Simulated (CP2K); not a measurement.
# AlNH3ClO (SMILES [NH2][Al]([OH])[Cl]) at AM1

What is the energy difference between two shapes of AlNH3ClO at AM1? 

Program for the calculation: CP2K 2026.2.

3 further runs of the same task are left out: 3 set aside as unsound or not needed.

**1. The molecule**

AlNH3ClO has 7 atoms, charge 0, and is taken as a singlet. As SMILES, `[NH2][Al]([OH])[Cl]`. Geometry: a GFN2-xTB relaxation, a rough one for these elements and not checked as a minimum. This is one conformer, not always the lowest.

Bond lengths: N1–Al2 1.776 Å, Al2–O3 1.641 Å, Al2–Cl4 2.029 Å, N1–H5 1.008 Å, N1–H6 1.008 Å, O3–H7 0.945 Å. Angles: N1–Al2–O3 120.6°, N1–Al2–Cl4 120.4°, O3–Al2–Cl4 118.9°, Al2–N1–H5 125.4°, Al2–N1–H6 124.6°, Al2–O3–H7 174.7°, H5–N1–H6 109.9°.

**2. Energy and gradient at AM1**

Contents of calc.inp:

```
&GLOBAL
 PROJECT calc
 RUN_TYPE ENERGY_FORCE
 PRINT_LEVEL MEDIUM
&END GLOBAL
&FORCE_EVAL
 METHOD Quickstep
 &DFT
  CHARGE 0
  MULTIPLICITY 1
  # Quickstep
  &QS
   METHOD AM1
   EPS_DEFAULT 1.0E-10
   &SE
    &COULOMB
     CUTOFF [angstrom] 50
     RC_RANGE [angstrom] 0
    &END COULOMB
    &EXCHANGE
     CUTOFF [angstrom] 50
     RC_RANGE [angstrom] 0
    &END EXCHANGE
   &END SE
  &END QS
  # isolated system
  &POISSON
   PERIODIC NONE
   POISSON_SOLVER ANALYTIC
  &END POISSON
  &SCF
   SCF_GUESS ATOMIC
   EPS_SCF 1.0E-07
   MAX_SCF 50
   &OT ON
    MINIMIZER DIIS
    PRECONDITIONER FULL_ALL
   &END OT
   &OUTER_SCF
    EPS_SCF 1.0E-07
    MAX_SCF 10
   &END OUTER_SCF
  &END SCF
  # extra output
  &PRINT
   &MOMENTS
    PERIODIC F
    REFERENCE COM
    MAX_MOMENT 1
   &END MOMENTS
   &MO_CUBES
    NLUMO 1
    NHOMO -1
    WRITE_CUBE F
   &END MO_CUBES
   &HIRSHFELD OFF
   &END HIRSHFELD
  &END PRINT
 &END DFT
 # atoms, cell and kinds
 &SUBSYS
  &CELL
   ABC [angstrom] 13.5 13.5 12.5
   PERIODIC NONE
  &END CELL
  &COORD
   N     -0.622480     1.166220     0.045790
   Al    -0.060100    -0.491900    -0.252580
   O      1.287930    -1.064050     0.488210
   Cl    -1.079230    -1.712010    -1.513170
   H     -1.441330     1.587670    -0.363580
   H     -0.160950     1.827580     0.649740
   H      2.076150    -1.313500     0.945600
  &END COORD
  &TOPOLOGY
   &CENTER_COORDINATES
   &END CENTER_COORDINATES
  &END TOPOLOGY
 &END SUBSYS
 &PRINT
  &FORCES ON
  &END FORCES
 &END PRINT
&END FORCE_EVAL
```

The run is started by

```bash
OMP_NUM_THREADS=1 cp2k.psmp calc.inp > calc.out
```

Standard output, cut to the lines that bear on the results:

```text
CP2K| version string:                                       CP2K version 2026.2
[...]
 GLOBAL| Method name                                                        CP2K
[...]
 GLOBAL| Run type                                                   ENERGY_FORCE
[...]
                             - Atoms:                                          7
[...]
                             - Spherical basis functions:                     19
[...]
 Number of electrons:                                                         24
[...]
     1 OT DIIS     0.15E+00    0.0     0.46631996       -32.4352605357 -3.24E+01
[...]
    46 OT DIIS     0.15E+00    0.0     0.00000009       -36.5756515510 -4.76E-13
  *** SCF run converged in    46 steps ***
  Core-core repulsion energy [eV]:                           1196.94436056445011
  Core Hamiltonian energy [eV]:                             -1671.27527998459323
  Two-electron integral energy [eV]:                        -1041.88634947512196
  Electronic energy [eV]:                                   -2192.21845472215409
  Total energy [eV]:                                         -995.27409415770410
  Atomic reference energy [eV]:                               990.28086266597847
  Heat of formation [kcal/mol]:                              -115.14666277373161
[...]
 SE_DIPOLE| Moment [Debye]         -1.19968890      -1.67396995      -1.54620226
 SE_DIPOLE| Derivative [a.u.]       0.00000000       0.00000000       0.00000000
 *** WARNING in qs_scf_post_se.F:140 :: Printing of MO cube files not ***
 *** implemented for Semi-Empirical method.                           ***
 ENERGY| Total FORCE_EVAL ( QS ) energy [hartree]            -36.575651550992831
 FORCES| Atomic forces [hartree/bohr]
 FORCES|   Atom     x               y               z               |f|
 FORCES|      1  1.62167596E-02 -4.33156331E-02 -6.98506150E-03   4.67762594E-02
 FORCES|      2 -4.44807873E-02  6.59517432E-02 -4.55632466E-03   7.96801918E-02
 FORCES|      3  1.85409328E-02 -1.24014664E-02  8.83105187E-03   2.39906239E-02
 FORCES|      4  1.19194920E-02  1.37595067E-02  1.45804569E-02   2.33235511E-02
 FORCES|      5  1.62085931E-02 -1.43479454E-02  5.58692335E-03   2.23561120E-02
 FORCES|      6 -5.54692264E-03 -1.80199794E-02 -1.13421633E-02   2.20030152E-02
 FORCES|      7 -1.28580675E-02  8.37377447E-03 -6.11488264E-03   1.65179233E-02
 FORCES| Sum    -5.34294831E-16 -2.22044605E-16  7.91033905E-16
 FORCES| Total atomic force                                       9.80055821E-16
[...]
```

It took 1.4 s on 1 thread of Intel Xeon 6975P-C (Granite Rapids), shared host; peak memory 0.18 GiB.

**3. The distorted shape**

Contents of run.inp:

```
&GLOBAL
   PROJECT_NAME run
   RUN_TYPE ENERGY_FORCE
   PRINT_LEVEL MEDIUM
&END GLOBAL

&FORCE_EVAL
   METHOD QUICKSTEP
   &DFT
      # Quickstep
      &QS
         METHOD AM1
         EPS_DEFAULT 1.0E-10
         &SE
            &COULOMB
               CUTOFF [angstrom] 50
               RC_RANGE [angstrom] 0
            &END COULOMB
            &EXCHANGE
               CUTOFF [angstrom] 50
               RC_RANGE [angstrom] 0
            &END EXCHANGE
         &END SE
      &END QS
      # cluster boundary conditions
      &POISSON
         PERIODIC NONE
         POISSON_SOLVER ANALYTIC
      &END POISSON
      &SCF
         SCF_GUESS ATOMIC
         EPS_SCF 1.0E-07
         MAX_SCF 50
         &OT
            MINIMIZER DIIS
            PRECONDITIONER FULL_ALL
         &END OT
         &OUTER_SCF
            EPS_SCF 1.0E-07
            MAX_SCF 10
         &END OUTER_SCF
      &END SCF
      &PRINT
         &MOMENTS
            PERIODIC F
            REFERENCE COM
            MAX_MOMENT 1
         &END MOMENTS
         &MO_CUBES
            NLUMO 1
            NHOMO -1
            WRITE_CUBE F
         &END MO_CUBES
         &HIRSHFELD OFF
         &END HIRSHFELD
      &END PRINT
   &END DFT
   &SUBSYS
      # box in angstrom
      &CELL
         ABC 13.5 13.5 12.5
         PERIODIC NONE
      &END CELL
      &COORD
         N     -0.655328     1.188136     0.034795
         Al    -0.054561    -0.472203    -0.246087
         O      1.288097    -1.087896     0.517030
         Cl    -1.105452    -1.692811    -1.510514
         H     -1.440227     1.596572    -0.369260
         H     -0.157804     1.789650     0.655129
         H      2.091521    -1.342040     0.946716
      &END COORD
      &TOPOLOGY
         &CENTER_COORDINATES
         &END CENTER_COORDINATES
      &END TOPOLOGY
   &END SUBSYS
   # extra output
   &PRINT
      &FORCES ON
      &END FORCES
   &END PRINT
&END FORCE_EVAL
```

The run is started by

```bash
OMP_NUM_THREADS=1 cp2k.psmp -i run.inp -o run.out
```

Standard output, cut to the lines that bear on the results:

```text
CP2K| version string:                                       CP2K version 2026.2
[...]
 GLOBAL| Method name                                                        CP2K
[...]
 GLOBAL| Run type                                                   ENERGY_FORCE
[...]
                             - Atoms:                                          7
[...]
                             - Spherical basis functions:                     19
[...]
 Number of electrons:                                                         24
[...]
     1 OT DIIS     0.15E+00    0.0     0.46664632       -32.4167247798 -3.24E+01
[...]
    46 OT DIIS     0.15E+00    0.0     0.00000010       -36.5738471051 -4.69E-13
  *** SCF run converged in    46 steps ***
  Core-core repulsion energy [eV]:                           1192.17021528417763
  Core Hamiltonian energy [eV]:                             -1672.01030233511733
  Two-electron integral energy [eV]:                        -1030.76981127538920
  Electronic energy [eV]:                                   -2187.39520797281193
  Total energy [eV]:                                         -995.22499268863430
  Atomic reference energy [eV]:                               990.28086266597847
  Heat of formation [kcal/mol]:                              -114.01435590791806
[...]
 SE_DIPOLE| Moment [Debye]         -1.38129516      -1.77370310      -1.51893669
 SE_DIPOLE| Derivative [a.u.]       0.00000000       0.00000000       0.00000000
[...]
 ENERGY| Total FORCE_EVAL ( QS ) energy [hartree]            -36.573847105128237
 FORCES| Atomic forces [hartree/bohr]
 FORCES|   Atom     x               y               z               |f|
 FORCES|      1  4.49223991E-02 -7.09884963E-02  1.61966777E-03   8.40238768E-02
 FORCES|      2 -3.48193425E-02  6.27106272E-02  1.00854504E-03   7.17358107E-02
 FORCES|      3  2.96436930E-03 -7.25112281E-03  3.14071651E-03   8.43980850E-03
 FORCES|      4  1.15638575E-02  1.16841972E-02  1.29832836E-02   2.09477665E-02
 FORCES|      5 -4.89074615E-03 -5.77504365E-04 -3.69649474E-03   6.15767672E-03
 FORCES|      6 -7.06581080E-03 -5.62294068E-03 -7.54159381E-03   1.17651511E-02
 FORCES|      7 -1.26747264E-02  1.00452397E-02 -7.51412440E-03   1.78330479E-02
 FORCES| Sum    -9.64506253E-16  5.55111512E-17  2.49800181E-16
 FORCES| Total atomic force                                       9.97874706E-16
[...]
```

Wall time 1.3 s (1 thread of Intel Xeon 6975P-C (Granite Rapids), shared host); peak memory 0.18 GiB.

**4. Results**

Level: AM1.

| quantity | value |
| --- | --- |
| first shape: total energy | -36.57565 Eh |
| first shape: dipole moment | 2.58 D |
| first shape: heat of formation at this unrelaxed shape | -115.1 kcal/mol |
| first shape: largest force on an atom | 4.097 eV/Å |
| distorted shape: total energy | -36.57385 Eh |
| distorted shape: dipole moment | 2.71 D |
| distorted shape: heat of formation at this unrelaxed shape | -114.0 kcal/mol |
| distorted shape: largest force on an atom | 4.321 eV/Å |
| energy change with the atoms displaced | 0.049 eV |

With the atoms displaced the energy rises by 0.05 eV (1.1 kcal/mol). The first shape isn't relaxed at this level, so the change isn't measured from a minimum. The largest force (first shape) is 4.10 eV/Å: the shape isn't a stationary point for this species at this level.
